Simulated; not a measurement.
# Two self-consistent states of TiMnF3

Aim: solve TiMnF3 (a known structure type filled with other elements, at an estimated volume) from each of its saved states, at one geometry and mesh, and see which is lowest and how they differ.

Program: an electronic-structure code. Level of theory: DFT, r2SCAN, plane waves, PAW. These are calculated values, not measurements.

## 1. Geometry

It takes space group Pm-3m (No. 221, cubic). The conventional cell has a = 3.722 Å, b = 3.722 Å, c = 3.722 Å, α = 90.00°, β = 90.00°, γ = 90.00°. Ti (site symmetry m-3m) has 6 F at 1.86 Å as nearest neighbours. Mn (site symmetry m-3m) has 12 F at 2.63 Å as nearest neighbours. Around F (site symmetry 4/mmm) lie 2 Ti at 1.86 Å and 4 Mn at 2.63 Å.

As a file:

```xyz
5
Lattice="3.7218 0.0000 0.0000 0.0000 3.7218 0.0000 0.0000 0.0000 3.7218" Properties=species:S:1:pos:R:3 pbc="T T T"
Ti    1.8609    1.8609    1.8609
Mn    0.0000    0.0000    0.0000
F     1.8609    1.8609    0.0000
F     0.0000    1.8609    1.8609
F     1.8609    0.0000    1.8609
```

The states: A, Ti1 up, Mn2 down (collinear spin); B, no atom with a moment over 0.3 μB (no spin polarisation). Each run reads its own saved solution as saved_state.

## 2. State A: the run

input.yaml

```yaml
crystal:
  lattice:
    - [3.72177849, 0.0, 0.0]
    - [0.0, 3.72177849, 0.0]
    - [0.0, 0.0, 3.72177849]
  atoms:
    - { symbol: Ti, position: [0.5, 0.5, 0.5], spin: 1.0 }
    - { symbol: Mn, position: [0.0, 0.0, 0.0], spin: -4.5 }
    - { symbol: F, position: [0.5, 0.5, 0.0] }
    - { symbol: F, position: [0.0, 0.5, 0.5] }
    - { symbol: F, position: [0.5, 0.0, 0.5] }
kpoints:
  mp_grid: { grid: [5, 5, 5], shift: [0.0, 0.0, 0.0] }
  band_path:
    path:
      - [0.0, 0.0, 0.0]
      - [0.0, 0.5, 0.0]
      - [0.5, 0.5, 0.0]
      - [0.0, 0.0, 0.0]
      - [0.5, 0.5, 0.5]
      - [0.0, 0.5, 0.0]
    npoints: 10
magnetization:
  spin_polarized: true
scf:
  occupations: { method: fermi_dirac }
  lower_state_search: "off"
  max_iter: 200
hamiltonian:
  pseudopotentials: { kind: paw }
  xc: r2scan
basis:
  ecutwfc: 500
  fft_grid_basis: typed
output:
  forces: true
  stress: true
  eigenvalues: true
  bader: true
  populations: true
  elf: true
  write_potential: true
  volumetric_format: npy
  dos:
    e_range: [-12, 8]
    de: 0.05
    projected: { site_lists: { F: [F], Mn: [Mn], Ti: [Ti] } }
checkpoint:
  read: saved_state
```

The log of the run, cut to the lines that bear on the results:

```text
Warning: RAYON_NUM_THREADS=1 ignored (pool sized by the plan → 1); use --threads N
[...]
Pseudopotentials: kind: paw
Pseudopotential: Ti, paw, valence charge 12, recommended cutoff 500 eV (meta_gga), Ti.paw
Pseudopotential: Mn, paw, valence charge 15, recommended cutoff 500 eV (meta_gga), Mn.paw
Pseudopotential: F, paw, valence charge 7, recommended cutoff 500 eV (meta_gga), F.paw
Functional definition: r2SCAN
[...]
Crystal: 5 atoms, lattice volume = 51.553 Å³
Basis set: ecut = 500 eV, 1357 PW (Γ), exchange–correlation on 120×120×120 points (64 copies of the dense FFT grid, shifted against one another)
Bands: 33, of which v1, the nominal top of the filled ones, is band 24 counted from 1 (23 counted from 0)
Symmetry: 48 space group operations
Space group: Pm-3m (ITA 221), of the structure as read, at distance tolerance 3.7e-5 Å
Magnetic group: BNS 221.92 (UNI 1594), of the structure as read, at distance tolerance 3.7e-5 Å
k-points: 10 of 125
[...]
Starting moments: Σ|m| = 5.5 μB on 2 of 5 sites; this step starts from the density that it was given
[...]
SCF iter   1: F=-8837.637505 eV  HF=-8837.479613 eV  |F-HF|=1.58e-1  |Δ(HF+E_count)|=         —  Δρ=6.92e-3 (↑6.92e-3 ↓3.94e-3)  dr2=1.02e-2  dr2_τ=2.47e-2  dr2_m=5.41e-3  M=-3.645 μB ∫|m|=6.666 μB  β_m=1.00  ethr=2.15e-5  ⟨swp⟩=2.0  Hψ=3527  notcnv=0
[...]
Per-site moments (μB) at R_I (Å): [(0.9823768985001906, 0.7676168135625), (-4.4561198970229725, 1.0855741084457071), (-0.04010701435274557, 0.7676168135625), (-0.04010701435274496, 0.7676168135625), (-0.040107014352745315, 0.7676168135625)]
Free energy (F): -8837.658208 eV
[...]
E sigma→0 (E₀):  -8837.583742 eV
Entropy (-TS):   -0.148932 eV (-29.786 meV/atom)
Fermi energy:    14.687426 eV
[...]
--- Forces (eV/Å), atoms counted from 1 ---
  atom   1  Ti     0.00000000    -0.00000000     0.00000000
  atom   2  Mn    -0.00000000     0.00000000     0.00000000
  atom   3  F      0.00000000     0.00000000     0.00000000
  atom   4  F      0.00000000    -0.00000000    -0.00000000
  atom   5  F      0.00000000    -0.00000000     0.00000000
[...]
--- Stress (GPa, compression-positive) ---
       53.685771       0.000000       0.000000
        0.000000      53.685771       0.000000
        0.000000       0.000000      53.685771
  P = ⅓ Tr σ = 53.6858 GPa (536.858 kbar)
--- Band table (eV; the first three rows and the last of 20) ---
[...]
--- Löwdin populations: 5 sites ---
  site symbol       q [e]    m [muB]
     0     Ti     11.0742     1.5129
     1     Mn     14.3486    -5.0106
     2      F      7.4808    -0.0362
     3      F      7.4808    -0.0362
     4      F      7.4808    -0.0362
  spilling = 0.002807 (of n_electrons = 48.000000)
--- Bader charges: 5 sites ---
  site symbol  charge [e]  shift [e]    m [muB]
     0     Ti      1.8419     0.0039     1.3383
     1     Mn      0.7964     0.0000    -4.8243
     2      F     -0.8794     0.0013    -0.0358
     3      F     -0.8794     0.0013    -0.0358
     4      F     -0.8794     0.0013    -0.0358
  estimated error of the sums over rays = 6.4e-4 e
```

Wall time 66 s (1 thread of an x86-64 CPU, shared host); peak memory 0.6 GiB.

## 3. State A: levels and charges

States per cell by energy window, from dos.tsv and pdos.tsv (tetrahedra; eV from the Fermi level):

```tsv
from	to	total	up	down	F p	Mn s	Mn d	Ti d
-6.0	-5.0	0.14	0.00	0.14	0.00	0.00	0.13	0.00
-5.0	-4.0	4.86	0.00	4.86	0.17	0.01	4.67	0.01
-4.0	-3.0	0.01	0.00	0.01	0.00	0.00	0.00	0.00
-3.0	-2.0	0.08	0.00	0.08	0.01	0.05	0.00	0.00
-2.0	-1.0	0.37	0.20	0.18	0.03	0.12	0.02	0.16
-1.0	0.0	2.58	1.96	0.62	0.21	0.55	0.31	1.35
0.0	1.0	5.01	4.89	0.12	0.24	0.21	3.38	1.03
1.0	2.0	2.81	1.49	1.31	0.11	0.17	1.05	1.33
2.0	3.0	2.66	0.70	1.96	0.18	0.37	0.06	1.65
3.0	4.0	2.29	0.99	1.30	0.12	0.07	0.02	1.36
4.0	5.0	1.33	0.61	0.72	0.09	0.04	0.01	0.62
```

Gathered by element (positive charge: electrons given up): Löwdin charges also hold the electrons that the projection spills.

```tsv
element	atoms	Bader charge (e)	Bader volume (Å³)	Löwdin charge (e)	Bader moment, size (μB)
Ti	1	+1.84	7.2	+0.93	1.34
Mn	1	+0.80	14.8	+0.65	4.82
F	3	-0.88	9.9	-0.48	0.04
```

The Löwdin projection spills 0.3 % of the electrons and depends on the orbitals chosen; where it disagrees with Bader's partition, neither is an observable.

The main site moments: Ti1 up, Mn2 down.

## 4. State B: the run

Edit input.yaml of step 2 so:

```diff
@@ -6,4 +6,4 @@
   atoms:
-    - { symbol: Ti, position: [0.5, 0.5, 0.5], spin: 1.0 }
-    - { symbol: Mn, position: [0.0, 0.0, 0.0], spin: -4.5 }
+    - { symbol: Ti, position: [0.5, 0.5, 0.5] }
+    - { symbol: Mn, position: [0.0, 0.0, 0.0] }
     - { symbol: F, position: [0.5, 0.5, 0.0] }
@@ -11,15 +11,7 @@
     - { symbol: F, position: [0.5, 0.0, 0.5] }
+  symmetry: { detect: false, time_reversal: true }
 kpoints:
   mp_grid: { grid: [5, 5, 5], shift: [0.0, 0.0, 0.0] }
-  band_path:
-    path:
-      - [0.0, 0.0, 0.0]
-      - [0.0, 0.5, 0.0]
-      - [0.5, 0.5, 0.0]
-      - [0.0, 0.0, 0.0]
-      - [0.5, 0.5, 0.5]
-      - [0.0, 0.5, 0.0]
-    npoints: 10
 magnetization:
-  spin_polarized: true
+  spin_polarized: false
 scf:
```

The log of the run, cut to the lines that bear on the results:

```text
Warning: RAYON_NUM_THREADS=1 ignored (pool sized by the plan → 1); use --threads N
[...]
[... 5 set-up lines as earlier in the session ...]
[...]
Crystal: 5 atoms, lattice volume = 51.553 Å³
Basis set: ecut = 500 eV, 1357 PW (Γ), exchange–correlation on 120×120×120 points (64 copies of the dense FFT grid, shifted against one another)
Bands: 29, of which v1, the nominal top of the filled ones, is band 24 counted from 1 (23 counted from 0)
Symmetry: 1 space group operations
k-points: 63 of 125 (time reversal used)
[...]
  atom   2  Mn    -0.00000007    -0.00000001     0.00000007
  atom   3  F      0.00000006     0.00000004    -0.00000001
  atom   4  F     -0.00000000     0.00000003     0.00000012
  atom   5  F      0.00000001    -0.00000005     0.00000007
[...]
--- Stress (GPa, compression-positive) ---
       38.755478      -3.429070      -3.433329
       -3.429031      38.755650      -3.432937
       -3.433448      -3.432994      38.753146
  P = ⅓ Tr σ = 38.7548 GPa (387.548 kbar)
--- Band table (eV; the first three rows and the last of 63) ---
[...]
--- Löwdin populations: 5 sites ---
  site symbol       q [e]
     0     Ti     10.9735
     1     Mn     14.5522
     2      F      7.4389
     3      F      7.4389
     4      F      7.4389
  spilling = 0.003280 (of n_electrons = 48.000000)
--- Bader charges: 5 sites ---
  site symbol  charge [e]  shift [e]
     0     Ti      1.9518     0.0041
     1     Mn      0.6154     0.0000
     2      F     -0.8557     0.0014
     3      F     -0.8557     0.0014
     4      F     -0.8557     0.0014
  estimated error of the sums over rays = 6.1e-4 e
```

It took 90 s on 1 thread of an x86-64 CPU, shared host; peak memory 0.6 GiB.

## 5. What state B looks like

States per cell by energy window, from dos.tsv and pdos.tsv (tetrahedra; eV from the Fermi level):

```tsv
from	to	total	F p	Mn d	Ti d
-2.0	-1.0	0.36	0.01	0.23	0.06
-1.0	0.0	7.42	0.18	5.63	1.18
```

The bands computed are complete only to about 0.8 eV above the Fermi level.

Gathered by element (positive charge: electrons given up): Löwdin charges also hold the electrons that the projection spills.

```tsv
element	atoms	Bader charge (e)	Bader volume (Å³)	Löwdin charge (e)
Ti	1	+1.95	7.1	+1.03
Mn	1	+0.62	14.8	+0.45
F	3	-0.86	9.9	-0.44
```

Löwdin charges rest on a small set of atomic orbitals that misses 0.3 % of the electrons, so they need not add up to the cell's charge and can differ from Bader's even in sign.

## 6. Results

```tsv
state	free energy (meV/atom)	largest site moment (μB)	size of the net moment (μB/cell)	gap (eV)	pressure (GPa)	largest force (eV/Å)	SCF cycles
A	0.0	4.46	3.59	metal	53.7	0.00	16
B	733.9	–	–	metal	38.8	0.00	11
```

**Reading.** State A lies lowest, 733.9 meV per atom under state B. At the same volume their pressures differ by 14.9 GPa, the state with the larger moments having the higher pressure, so it wants the larger volume. Not all runs allow spin: where it is off, the gap in energy is mostly the cost of forbidding moments, not two ends of one search.

Limits of this run: a 3d oxide or halide that comes out metallic without a U or exact exchange, which may be an insulator in nature; the k mesh is coarse for a cell without a gap; atoms or cell far from equilibrium.
